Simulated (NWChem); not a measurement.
## Lowest excitation of bromotrifluoromethane (CBrF3)

```
C
F 1 1.3178
F 1 1.3178 2 108.95
F 1 1.3178 2 108.95 3 -118.74
Br 1 1.9311 2 109.99 3 120.63
```
Charge 0, spin multiplicity 1.

Everything below was run with NWChem. All single points use one geometry, from PBE0/def2-SVP, a minimum by its harmonic frequencies.

Basis set: def2-SVP.

```json
[
 {"method": "TD-PBE", "lowest vertical singlet excitation energy (eV)": "6.49", "relative cost": "1", "difference from EOM-CCSD": "-0.55"},
 {"method": "TD-B3LYP", "lowest vertical singlet excitation energy (eV)": "6.60", "relative cost": "under 3", "difference from EOM-CCSD": "-0.44"},
 {"method": "TD-PBE0", "lowest vertical singlet excitation energy (eV)": "6.74", "relative cost": "under 3", "difference from EOM-CCSD": "-0.30"},
 {"method": "CIS", "lowest vertical singlet excitation energy (eV)": "7.47", "relative cost": "under 3", "difference from EOM-CCSD": "+0.43"},
 {"method": "EOM-CCSD", "lowest vertical singlet excitation energy (eV)": "7.04", "relative cost": "10", "difference from EOM-CCSD": "0.00"}
]
```

The values span 0.98 eV, from TD-PBE (lowest) to CIS (highest). The cost column gives rough processor time relative to TD-PBE; each entry includes its own SCF.

The Hamiltonian is non-relativistic. The correlated methods keep 13 core orbitals frozen. B3LYP has NWChem's definition, with VWN1-RPA local correlation. Differences from the coupled-cluster row are differences between methods, not errors against experiment.
